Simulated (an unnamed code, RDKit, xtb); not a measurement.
# C3H7NOSi: ranking a sample of isomers, part 2 of 2

Which of a sample of isomers of C3H7NOSi is the most stable in the gas at 298.15 K, and what are its properties? The sample is small against all isomers, and the most stable one of this formula need not be in it.

xtb, the unnamed code and PySCF; isolated molecules. The steps go on from the part before.

## (7) Harmonic analysis of the finalists

The lowest few in one piece go on as finalists. In this search the thermal terms come from GFN2-xTB at its own nearest minimum. The first, c459a:

start.xyz reads:

```xyz
13
c459a
C     -0.403296    -1.250458    -0.834343
C     -0.578916    -2.019837     2.181892
C     -0.528723     0.875442     1.312020
N     -0.106799     1.917365     1.602364
O     -2.787037    -0.647766     0.791967
Si    -1.129200    -0.834422     0.840875
H      0.698360    -1.248398    -0.795911
H     -0.721374    -0.517320    -1.592140
H     -0.725325    -2.251192    -1.168621
H     -0.997595    -1.728717     3.158046
H     -0.907961    -3.049245     1.960631
H      0.519901    -2.030677     2.269136
H     -3.325201    -1.414493     0.563987
```

Run with:

```console
xtb start.xyz --gfn 2 --ohess tight
```

What it wrote, cut to the lines that bear on the results:

```text
* xtb version 6.7.1
[...]
          :  # basis functions                  37          :
[...]
          :  # electrons                        34          :
[...]
          :  Hamiltonian                  GFN2-xTB          :
[...]
          :  net charge                          0          :
          :  unpaired electrons                  0          :
[...]
   *** convergence criteria satisfied after 12 iterations ***
[...]
   *** GEOMETRY OPTIMIZATION CONVERGED AFTER 11 ITERATIONS ***
[...]
   *** convergence criteria satisfied after 3 iterations ***
[...]
         ::                     SUMMARY                     ::
         :::::::::::::::::::::::::::::::::::::::::::::::::::::
         :: total energy             -18.690523984196 Eh    ::
         :: gradient norm              0.000121725532 Eh/a0 ::
         :: HOMO-LUMO gap              4.565678555148 eV    ::
         ::.................................................::
         :: SCC energy               -18.966122084771 Eh    ::
         :: -> isotropic ES            0.047508559047 Eh    ::
         :: -> anisotropic ES          0.004219970333 Eh    ::
         :: -> anisotropic XC          0.021847255091 Eh    ::
         :: -> dispersion             -0.007795218361 Eh    ::
         :: repulsion energy           0.275598100575 Eh    ::
         :: add. restraining           0.000000000000 Eh    ::
         :: total charge               0.000000000000 e     ::
         :::::::::::::::::::::::::::::::::::::::::::::::::::::
[...]
        17        2.0000           -0.3999387             -10.8829 (HOMO)
        18                         -0.2321531              -6.3172 (LUMO)
[...]
molecular dipole:
                 x           y           z       tot (Debye)
 q only:       -0.436      -1.214      -0.335
   full:       -0.535      -1.924      -0.522       5.248
molecular quadrupole (traceless):
[...]
          | TOTAL ENERGY              -18.690523984199 Eh   |
          | TOTAL ENTHALPY            -18.584557812603 Eh   |
          | TOTAL FREE ENERGY         -18.629004420165 Eh   |
          | GRADIENT NORM               0.000121848028 Eh/α |
[...]
```

## (8) Thermal terms of the finalists

As xtb prints them, at 298.15 K, with its own treatment of low modes:

```tsv
label	SMILES	spin	lowest mode (cm⁻¹)	zero-point (kcal/mol)	G − E (kcal/mol)
c459a	C[Si](C)(O)C#N	singlet	99	59.9	38.6
c700a	C[Si@@H](O)CC#N	singlet	39	59.0	38.3
c285d	N#CC[SiH2]CO	singlet	52	58.0	37.5
```

## (9) Energies at the top level

Each finalist gets a single point at CCSD(T)/def2-SVP + MP2/def2-TZVPP - MP2/def2-SVP.

c459a, CCSD(T)/def2-SVP:

input.yaml reads:

```yaml
crystal:
  periodic: [false, false, false]
  atoms:
    - symbol: C
      position_ang: [-0.403296, -1.250458, -0.834343]
    - symbol: C
      position_ang: [-0.578916, -2.019837, 2.181892]
    - symbol: C
      position_ang: [-0.528723, 0.875442, 1.312020]
    - symbol: "N"
      position_ang: [-0.106799, 1.917365, 1.602364]
    - symbol: O
      position_ang: [-2.787037, -0.647766, 0.791967]
    - symbol: Si
      position_ang: [-1.129200, -0.834422, 0.840875]
    - symbol: H
      position_ang: [0.698360, -1.248398, -0.795911]
    - symbol: H
      position_ang: [-0.721374, -0.517320, -1.592140]
    - symbol: H
      position_ang: [-0.725325, -2.251192, -1.168621]
    - symbol: H
      position_ang: [-0.997595, -1.728717, 3.158046]
    - symbol: H
      position_ang: [-0.907961, -3.049245, 1.960631]
    - symbol: H
      position_ang: [0.519901, -2.030677, 2.269136]
    - symbol: H
      position_ang: [-3.325201, -1.414493, 0.563987]
basis:
  gaussian:
    orbitals: def2-SVP
correlation:
  method: ccsd_t
  frozen_orbitals: {"N": 1, H: 0, C: 1, O: 1, Si: 5}
```

Run with:

```console
dft run input.yaml --threads 2 --pin off --max-ram 5220MiB --events-out events.jsonl --progress --plain --runs-dir runs
```

What it wrote, cut to the lines that bear on the results:

```text
Warning: RAYON_NUM_THREADS=2 ignored (pool sized by the plan → 2); use --threads N
Functional definition: HF
  name "HF"
[...]
1243 factors; integrals over basis functions are off by at most 1.3e-3 eV
[...]
mean field -14577.69325466 eV, -535.7203459935 hartree, gradient 2.5e-6 eV, S^2 0.000000; 0 other end points of the search recorded, 0 dependent functions left out
10 core orbitals not correlated: weight in the atoms' cores, before any rotation towards them, 1.000 or more for the frozen orbitals, at most 0.000 for the correlated occupied ones
reference -14577.69325466 eV, -535.7203459935 hartree; 17, 17 occupied and 96, 96 virtual orbitals, 1243 factors
second order -23.05466964 eV of doubles, -0.00000000 eV of singles
cycle   1  -23.52780782 eV  change   -4.7e-1 eV  update   1.2e-1
[...]
cycle   9  -24.34563722 eV  change   -1.8e-6 eV  update   1.3e-5
perturbative correction -0.78530754 eV, -0.0288595199 hartree
Total energy: -14602.82419943 eV, -536.6438911792 hartree
```

It took 40 s on 2 threads of AMD EPYC (Zen 3), shared host; peak memory 0.75 GiB.

## (10) c459a at MP2/def2-TZVPP

input.yaml reads:

```yaml
crystal:
  periodic: [false, false, false]
  atoms:
    - {symbol: C, position_ang: [-0.403296, -1.250458, -0.834343]}
    - {symbol: C, position_ang: [-0.578916, -2.019837, 2.181892]}
    - {symbol: C, position_ang: [-0.528723, 0.875442, 1.312020]}
    - {symbol: "N", position_ang: [-0.106799, 1.917365, 1.602364]}
    - {symbol: O, position_ang: [-2.787037, -0.647766, 0.791967]}
    - {symbol: Si, position_ang: [-1.129200, -0.834422, 0.840875]}
    - {symbol: H, position_ang: [0.698360, -1.248398, -0.795911]}
    - {symbol: H, position_ang: [-0.721374, -0.517320, -1.592140]}
    - {symbol: H, position_ang: [-0.725325, -2.251192, -1.168621]}
    - {symbol: H, position_ang: [-0.997595, -1.728717, 3.158046]}
    - {symbol: H, position_ang: [-0.907961, -3.049245, 1.960631]}
    - {symbol: H, position_ang: [0.519901, -2.030677, 2.269136]}
    - {symbol: H, position_ang: [-3.325201, -1.414493, 0.563987]}
basis:
  gaussian:
    orbitals: def2-TZVPP
correlation:
  method: mp2
  frozen_orbitals: {"N": 1, H: 0, C: 1, O: 1, Si: 5}
```

Run with:

```console
dft run input.yaml --threads 2 --pin off --max-ram 5220MiB --events-out events.jsonl --progress --plain --runs-dir runs
```

What it wrote:

```text
Warning: RAYON_NUM_THREADS=2 ignored (pool sized by the plan → 2); use --threads N
[... 2 set-up lines as earlier in the session ...]
  exchange = exact_x
  correlation = 0
1743 factors; integrals over basis functions are off by at most 1.2e-3 eV
mean field evaluation 1: about -14582.6243 eV, gradient 5.1e1 eV
mean field evaluation 2: about -14582.9565 eV, gradient 5.1e1 eV
mean field evaluation 4: about -14588.5262 eV, gradient 6.9e0 eV
mean field evaluation 8: about -14588.6724 eV, gradient 5.7e-1 eV
mean field -14588.67341939 eV, -536.1238596046 hartree, gradient 2.0e-6 eV, S^2 0.000000; 0 other end points of the search recorded, 0 dependent functions left out
10 core orbitals not correlated: weight in the atoms' cores, before any rotation towards them, 1.000 or more for the frozen orbitals, at most 0.000 for the correlated occupied ones
reference -14588.67341939 eV, -536.1238596046 hartree; 17, 17 occupied and 268, 268 virtual orbitals, 1743 factors
second order -28.54942925 eV of doubles, -0.00000000 eV of singles
Total energy: -14617.22284864 eV, -537.1730317780 hartree
```

Wall time 21 s (2 threads of AMD EPYC (Zen 3), shared host); peak memory 0.84 GiB.

## (11) c700a at CCSD(T)/def2-SVP

input.yaml reads:

```yaml
crystal:
  periodic: [false, false, false]
  atoms:
    - {symbol: C, position_ang: [-1.945026, -1.043237, -0.486047]}
    - {symbol: C, position_ang: [0.519850, -1.244065, 1.402061]}
    - {symbol: C, position_ang: [1.222811, -0.192152, 0.685493]}
    - {symbol: "N", position_ang: [1.737605, 0.665022, 0.097052]}
    - {symbol: O, position_ang: [-1.897314, -2.426185, 2.135369]}
    - {symbol: Si, position_ang: [-1.377207, -1.074284, 1.298460]}
    - {symbol: H, position_ang: [-1.492870, -0.188581, -1.016189]}
    - {symbol: H, position_ang: [-3.040345, -0.939778, -0.558266]}
    - {symbol: H, position_ang: [-1.654593, -1.967136, -1.012209]}
    - {symbol: H, position_ang: [-1.789943, 0.179155, 1.996614]}
    - {symbol: H, position_ang: [-2.836697, -2.508078, 2.335448]}
    - {symbol: H, position_ang: [0.803618, -2.229161, 0.993411]}
    - {symbol: H, position_ang: [0.816911, -1.238965, 2.464190]}
basis:
  gaussian:
    orbitals: def2-SVP
correlation:
  method: ccsd_t
  frozen_orbitals: {"N": 1, H: 0, C: 1, O: 1, Si: 5}
```

Run with:

```console
dft run input.yaml --threads 2 --pin off --max-ram 5220MiB --events-out events.jsonl --progress --plain --runs-dir runs
```

What it wrote, cut to the lines that bear on the results:

```text
Warning: RAYON_NUM_THREADS=2 ignored (pool sized by the plan → 2); use --threads N
[... 2 set-up lines as earlier in the session ...]
[...]
1241 factors; integrals over basis functions are off by at most 1.2e-3 eV
[...]
mean field -14577.20150010 eV, -535.7022743465 hartree, gradient 1.3e-6 eV, S^2 0.000000; 0 other end points of the search recorded, 0 dependent functions left out
10 core orbitals not correlated: weight in the atoms' cores, before any rotation towards them, 1.000 or more for the frozen orbitals, at most 0.000 for the correlated occupied ones
reference -14577.20150010 eV, -535.7022743465 hartree; 17, 17 occupied and 96, 96 virtual orbitals, 1241 factors
second order -23.02189675 eV of doubles, -0.00000000 eV of singles
cycle   1  -23.51613268 eV  change   -4.9e-1 eV  update   1.2e-1
[...]
cycle   9  -24.33733431 eV  change   -6.0e-6 eV  update   1.4e-5
perturbative correction -0.78285759 eV, -0.0287694859 hartree
Total energy: -14602.32169200 eV, -536.6254243718 hartree
```

Run time: 38 s. Hardware: 2 threads of AMD EPYC (Zen 3), shared host; peak memory 0.75 GiB.

## (12) Free energies and the winner

Energies in kcal/mol from c459a; G adds the thermal terms to the CCSD(T)/def2-SVP + MP2/def2-TZVPP - MP2/def2-SVP energy. The columns left of the relaxed level are at the tight-binding geometries.

```tsv
label	SMILES	spin	GFN2-xTB	HF/STO-3G	r2SCAN-D4/def2-SVP	B3LYP/def2-SVP	HF/def2-SVP	MP2/def2-SVP	CCSD(T)/def2-SVP + MP2/def2-TZVPP - MP2/def2-SVP	G	share at equilibrium	T1
c459a	C[Si](C)(O)C#N	singlet	0.0	0.0	0.0	0.0	0.0	0.0	0.0	0.0	100.0 %	0.011
c700a	C[Si@@H](O)CC#N	singlet	-13.9	18.6	11.2	10.7	11.3	12.1	13.4	13.0	< 0.1 %	0.012
c285d	N#CC[SiH2]CO	singlet	26.6	43.6	56.1	54.8	59.3	59.9	63.8	62.7	< 0.1 %	0.012
```

Lowest found: c459a, `C[Si](C)(O)C#N`, a singlet. Bond lengths: C3–N4 1.161 Å, C1–Si6 1.873 Å, C2–Si6 1.873 Å, C3–Si6 1.872 Å, O5–Si6 1.669 Å, C1–H7 1.102 Å, C1–H8 1.101 Å, C1–H9 1.103 Å, C2–H10 1.101 Å, C2–H11 1.103 Å, C2–H12 1.102 Å, O5–H13 0.964 Å. Some angles: N4–C3–Si6 177.4°, C1–Si6–C2 112.7°, C1–Si6–C3 107.7°, C1–Si6–O5 112.6°, C2–Si6–C3 107.7°, C2–Si6–O5 112.6°, C3–Si6–O5 102.9°, Si6–C1–H7 110.8°, Si6–C1–H8 110.8°, Si6–C1–H9 111.1°.

```xyz
13

C    -0.4033   -1.2505   -0.8343
C    -0.5789   -2.0198    2.1819
C    -0.5287    0.8754    1.3120
N    -0.1068    1.9174    1.6024
O    -2.7870   -0.6478    0.7920
Si   -1.1292   -0.8344    0.8409
H     0.6984   -1.2484   -0.7959
H    -0.7214   -0.5173   -1.5921
H    -0.7253   -2.2512   -1.1686
H    -0.9976   -1.7287    3.1580
H    -0.9080   -3.0492    1.9606
H     0.5199   -2.0307    2.2691
H    -3.3252   -1.4145    0.5640
```

## (13) Summary of results

This closing draws on all 2 parts.

| quantity | value |
| --- | --- |
| lowest structure found | C[Si](C)(O)C#N, singlet |
| next finalist | C[Si@@H](O)CC#N, singlet, 13.0 kcal/mol higher in G |
| share at equilibrium, among the finalists | 100.0 % |
| funnel | 13 starts, 13 minima at GFN2-xTB, 6 screening runs, 3 relaxed, 3 ranked |

What this shows: The search ends on `C[Si](C)(O)C#N`. Among the finalists first place is clear (13.0 kcal/mol); structures outside the list aren't covered. HF/STO-3G, r2SCAN-D4/def2-SVP, B3LYP/def2-SVP, HF/def2-SVP and MP2/def2-SVP already put its bonding pattern lowest among the structures in one piece; GFN2-xTB favours the singlet C[Si@@H](O)CC#N. 2 minima inside the window were never screened. The search is not exhaustive (a finite list of starts, one conformer a finalist), so a lower isomer can't be ruled out. Only 4 drawn patterns were tried, so whole families of isomers are missing, and the result ranks this sample alone. The lowest isomer need not be the one that is made and kept in a bottle, which depends on barriers.
